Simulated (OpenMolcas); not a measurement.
# GeH4O (SMILES [OH][GeH3]) at 6 levels

Aim: a comparison of 6 runs (HF/3-21G, B3LYP/6-31G*, PBE0/def2-SVP, B2PLYP/def2-TZVP, PBE0/cc-pV(T+d)Z, CCSD/6-31G*) of GeH4O. 

The calculation is run with OpenMolcas 26.06.

9 further runs of the same task are left out: 2 that didn't finish, 7 set aside as unsound or not needed.

### Step 1. The structure to begin with

GeH4O has 6 atoms, charge 0, and is taken as a singlet. As SMILES, `[OH][GeH3]`. The shape comes from GFN2-xTB, which is rough for such elements, and wasn't checked as a minimum.

Bond lengths: O1–Ge2 1.735 Å, O1–H3 0.955 Å, Ge2–H4 1.486 Å, Ge2–H5 1.502 Å, Ge2–H6 1.502 Å. Angles: O1–Ge2–H4 102.2°, O1–Ge2–H5 109.4°, O1–Ge2–H6 109.6°, Ge2–O1–H3 118.3°, H4–Ge2–H5 112.6°, H4–Ge2–H6 112.5°, H5–Ge2–H6 110.2°.

### Step 2. Energy and gradient at HF/3-21G (run 1)

File input.xyz:

```xyz
6

O      0.432700    -1.161360     0.415110
Ge    -0.274800     0.294960    -0.207320
H      1.244820    -1.093110     0.912210
H     -1.488710    -0.215200    -0.896540
H      0.689760     0.953490    -1.151560
H     -0.603760     1.221230     0.928100
```

File mol.input:

```
&GATEWAY
 BasLib = $CurrDir
 Coord = input.xyz
 Basis = 3-21G
 Group = NoSym

&SEWARD

&SCF
 Thresholds = 1e-10 1e-07 1e-07 1e-05
 PrOrbitals = 1 2

&ALASKA
```

The basis set 3-21G is read from a file made from the Basis Set Exchange's data (not shown).

Launch:

```sh
$ export MOLCAS_MEM=1860
$ pymolcas mol.input > mol.log
```

The log of the run:

```text
--- Start Module: gateway ---
[...]
--- Stop Module: gateway /rc=_RC_ALL_IS_WELL_ ---
[...]
      Basis functions           39
[...]
--- Start Module: scf ---
[...]
       Convergence after  11 Iterations
[...]
::    Total SCF energy                              -2142.1069958827
[...]
      Total spin, S                                     0.0000000000
[...]
      Total electronic charge=   44.000000
      Total            charge=   -0.000000
[...]
      Dipole Moment (debye):
      Origin of the operator (angstrom)=   -0.1442    0.0437   -0.0947
                   X=  9.1919E-01               Y=  1.7123E+00               Z=  3.6539E-01           Total=  1.9774E+00
      Quadrupole Moment (debye*angstrom):
[...]
--- Stop Module: scf /rc=_RC_ALL_IS_WELL_ ---
--- Start Module: alaska ---
[...]
 *              Molecular gradients               *
 **************************************************
  Irreducible representation: a
 ------------------------------------------------------------------------------------------
                              X                       Y                       Z
 ------------------------------------------------------------------------------------------
  O1               -1.93640646963278E-03    8.50799947684777E-04   -1.56234961003943E-03
  GE2              -2.32084589565673E-03    1.34320186378858E-02   -2.83815563632217E-03
  H3               -8.39358191666539E-03    7.13377765538289E-03   -6.09119905138078E-03
  H4                1.47718932351610E-02   -4.78282447321288E-04    9.20248966711856E-03
  H5               -6.66227580248968E-03   -9.39843404680740E-03    9.75671837429815E-03
  H6                4.54121684929509E-03   -1.15398797468549E-02   -8.46750374368010E-03
 ------------------------------------------------------------------------------------------
--- Stop Module: alaska /rc=_RC_ALL_IS_WELL_ ---
[...]
```

It took 3.3 s on 1 thread of Arm Neoverse V2, shared host; peak memory 0.37 GiB.

### Step 3. Energy and forces at B3LYP/6-31G(d) (spherical functions) (run 2)

File geom.xyz:

```xyz
6

O      0.432700    -1.161360     0.415110
Ge    -0.274800     0.294960    -0.207320
H      1.244820    -1.093110     0.912210
H     -1.488710    -0.215200    -0.896540
H      0.689760     0.953490    -1.151560
H     -0.603760     1.221230     0.928100
```

File run.input:

```
&gateway
 baslib = $CurrDir
 coord = geom.xyz
 basis = 6-31Gs
 group = NoSym

&seward
 gridinput
 Grid=UltraFine
 End of Grid

&scf
 ksdft = B3LYP
 thresholds = 1e-10 1e-07 1e-07 1e-05
 prorbitals = 1 2

&alaska
```

The basis set 6-31G* is read from a file made from the Basis Set Exchange's data (not shown).

Launch:

```sh
$ export MOLCAS_MEM=1860
$ pymolcas run.input > run.log
```

The log of the run:

```text
--- Start Module: gateway ---
[...]
--- Stop Module: gateway /rc=_RC_ALL_IS_WELL_ ---
[...]
      Basis functions           54
[...]
--- Start Module: scf ---
[...]
       Convergence after  12 Iterations
[...]
::    Total KS-DFT energy                           -2154.3778596284
[...]
      Total spin, S                                     0.0000000000
[...]
      Total electronic charge=   44.000000
      Total            charge=   -0.000000
[...]
      Dipole Moment (debye):
      Origin of the operator (angstrom)=   -0.1442    0.0437   -0.0947
                   X=  7.9023E-01               Y=  1.2272E+00               Z=  3.4320E-01           Total=  1.4994E+00
      Quadrupole Moment (debye*angstrom):
[...]
--- Stop Module: scf /rc=_RC_ALL_IS_WELL_ ---
[...]
--- Start Module: alaska ---
[...]
 *              Molecular gradients               *
 **************************************************
  Irreducible representation: a
 ------------------------------------------------------------------------------------------
                              X                       Y                       Z
 ------------------------------------------------------------------------------------------
  O1               -3.15003712470219E-03    3.74416463800635E-02   -6.83127502926340E-03
  GE2               1.64891939977707E-04   -1.36338151373749E-02    2.05125746500112E-03
  H3               -9.77986354936977E-03   -5.32235911339374E-03   -5.41723371335268E-03
  H4                1.73006395882789E-02    4.37934904332504E-03    1.01745329199625E-02
  H5               -9.85408591920489E-03   -9.92165271972167E-03    1.23179627848815E-02
  H6                5.31845506503847E-03   -1.29431684527921E-02   -1.22952444272073E-02
 ------------------------------------------------------------------------------------------
--- Stop Module: alaska /rc=_RC_ALL_IS_WELL_ ---
[...]
```

Wall time 12 s (1 thread of Arm Neoverse V2, shared host); peak memory 0.39 GiB.

Run 3 isn't shown in full; the table further down has it.

### Step 4. The energy at B2PLYP/def2-TZVP (run 4)

File mol.xyz:

```xyz
6

O      0.432700    -1.161360     0.415110
Ge    -0.274800     0.294960    -0.207320
H      1.244820    -1.093110     0.912210
H     -1.488710    -0.215200    -0.896540
H      0.689760     0.953490    -1.151560
H     -0.603760     1.221230     0.928100
```

File calc.inp:

```
&GATEWAY
BasLib
$CurrDir
Coord
mol.xyz
Basis
def2-TZVP
Group
NoSym
&SEWARD
GridInput
Grid=UltraFine
End of Grid
&SCF
KSDFT
B2PLYP_SCF
Thresholds
1e-10 1e-07 1e-07 1e-05
PrOrbitals
0
&MBPT2
Frozen
10
```

The basis set def2-TZVP is read from a file made from the Basis Set Exchange's data (not shown).

Launch:

```sh
$ export MOLCAS_MEM=1860
$ pymolcas calc.inp > calc.log
```

The log of the run:

```text
--- Start Module: gateway ---
[...]
--- Stop Module: gateway /rc=_RC_ALL_IS_WELL_ ---
[...]
      Basis functions          103
[...]
--- Start Module: scf ---
[...]
       Convergence after  13 Iterations
[...]
::    Total KS-DFT energy                           -2154.0829190489
[...]
      Total spin, S                                     0.0000000000
[...]
      Total electronic charge=   44.000000
      Total            charge=   -0.000000
[...]
      Dipole Moment (debye):
      Origin of the operator (angstrom)=   -0.1442    0.0437   -0.0947
                   X=  7.4206E-01               Y=  1.2385E+00               Z=  3.1258E-01           Total=  1.4773E+00
      Quadrupole Moment (debye*angstrom):
[...]
--- Stop Module: scf /rc=_RC_ALL_IS_WELL_ ---
[...]
--- Start Module: mbpt2 ---
[...]
 ###    WARNING: MP2 implementation intended for RHF references only         ###
 ###############################################################################
MBPT2 WARNING: Reference function according to RunFile:KS-DFT
I'll assume you know what you're doing and continue
WARNING!
Default frozen orbitals as non valence orbitals is overwritten by user input.
Default values:  15
[...]
       Reference weight ( Cref**2 )         =        0.83969
::    Total MBPT2 energy                            -2154.6845760069
[...]
      Total MBPT2 calculations                           0.40      0.44
--- Stop Module: mbpt2 /rc=_RC_ALL_IS_WELL_ ---
[...]
```

It took 25 s on 1 thread of Arm Neoverse V2, shared host; peak memory 0.58 GiB.

Run 5 isn't shown in full; the table further down has it.

### Step 5. A single-point energy at CCSD/6-31G(d) (spherical functions) (run 6)

File calc.inp:

```
&GATEWAY
  BasLib = $CurrDir
  Coord
  6
  angstrom
  O        0.432700      -1.161360       0.415110
  Ge      -0.274800       0.294960      -0.207320
  H        1.244820      -1.093110       0.912210
  H       -1.488710      -0.215200      -0.896540
  H        0.689760       0.953490      -1.151560
  H       -0.603760       1.221230       0.928100
  Basis = 6-31Gs
  Group = NoSym

&SEWARD

&SCF
  Thresholds = 1e-10 1e-07 1e-07 1e-05
  PrOrbitals = 0

&RASSCF
  FileOrb = $Project.ScfOrb
  Spin = 1
  Nactel = 0 0 0
  Inactive = 22
  Ras2 = 0
  OutOrbitals = Canonical
  OrbListing = Nothing

&MOTRA
  JobIph
  Frozen = 10

&CCSDT
  CCSD
  Iterations = 80
  Accuracy = 1e-08
  Extrapolation = 5 4
```

The basis set 6-31G* is read from a file made from the Basis Set Exchange's data (not shown).

Launch:

```sh
$ export MOLCAS_MEM=1860
$ pymolcas calc.inp > calc.log
```

The log of the run:

```text
--- Start Module: gateway ---
[...]
--- Stop Module: gateway /rc=_RC_ALL_IS_WELL_ ---
[...]
      Basis functions           54
[...]
       Convergence after  12 Iterations
[...]
::    Total SCF energy                              -2152.2555100022
[...]
      Total spin, S                                     0.0000000000
[...]
      Number of active orbitals                  0
[...]
      Spin quantum number                      0.0
[...]
      Active orbitals                            0
[...]
      Number of CSFs                             1
[...]
      Number of root(s) required                 1
[...]
      Convergence after  4 iterations
[...]
      Natural orbitals and occupation numbers for root  1
      ************************************************************************************************************************
      *                                                    Final results                                                     *
      ************************************************************************************************************************
[...]
::    RASSCF root number  1 Total energy:  -2152.25551000
[...]
      Total electronic charge=   44.000000
      Total            charge=   -0.000000
[...]
      Dipole Moment (debye):
      Origin of the operator (angstrom)=   -0.1442    0.0437   -0.0947
                   X=  7.7653E-01               Y=  1.5130E+00               Z=  3.0034E-01           Total=  1.7270E+00
      Quadrupole Moment (debye*angstrom):
[...]
--- Start Module: motra ---
[...]
      *** WARNING: Default frozen orbitals is overwritten by user input.
      *** Default values:  15
[...]
--- Stop Module: motra /rc=_RC_ALL_IS_WELL_ ---
--- Start Module: ccsdt ---
[...]
      Convergence after                    16  Iterations
      Total energy (diff) :   -2152.68965877      -0.00000000
[...]
--- Stop Module: ccsdt /rc=_RC_ALL_IS_WELL_ ---
[...]
```

Run time: 6 s. Hardware: 1 thread of Arm Neoverse V2, shared host; peak memory 0.39 GiB.

### Step 6. The series

```tsv
run	level	integration grid	task	energy (Eh)	dipole moment (D) of the reference	HOMO energy (eV)	LUMO energy (eV)	wall time
1	HF/3-21G	–	gradient	-2142.106996	1.98	-11.88	4.01	3.3 s
2	B3LYP/6-31G* (spherical functions)	UltraFine	gradient	-2154.377860	1.50	-7.79	0.17	12 s
3	PBE0/def2-SVP	UltraFine	gradient	-2153.961773	1.41	-8.20	0.61	14 s
4	B2PLYP/def2-TZVP	UltraFine	energy	-2154.245366	1.48	-9.89	1.28	25 s
5	PBE0/cc-pV(T+d)Z (RICD fitting)	–	properties	-2154.358195	1.33	-8.36	0.19	12 s
6	CCSD/6-31G* (spherical functions)	–	energy	-2152.689659	1.73	-12.10	3.29	6 s
```

### Step 7. Results

| quantity | value |
| --- | --- |
| run 6: total energy | -2152.68966 Eh |
| run 6: dipole moment (mean-field density) | 1.73 D |
| run 6: HOMO energy (Hartree–Fock orbitals) | -12.10 eV |
| run 6: LUMO energy (Hartree–Fock orbitals) | 3.29 eV |
| run 6: HOMO–LUMO gap (Hartree–Fock orbitals) | 15.38 eV |
| run 6: correlation energy (10 core orbitals frozen) | -434.1 mEh |

**Reading.** Over runs 1, 2, 3, 4, 5 the dipole moment (its size) runs from 1.33 D (PBE0/cc-pV(T+d)Z) to 1.98 D (HF/3-21G). The two ends differ in method and basis. Over runs 1, 2, 3, 4, 5 the HOMO–LUMO gap runs from 7.96 eV (B3LYP/6-31G*) to 15.89 eV (HF/3-21G). For B2PLYP the log adds the whole second-order term; the table takes 0.27 of it, as the functional is defined. Totals of different functionals can't be ranked against each other. All runs together took 72 s, the longest 25 s.
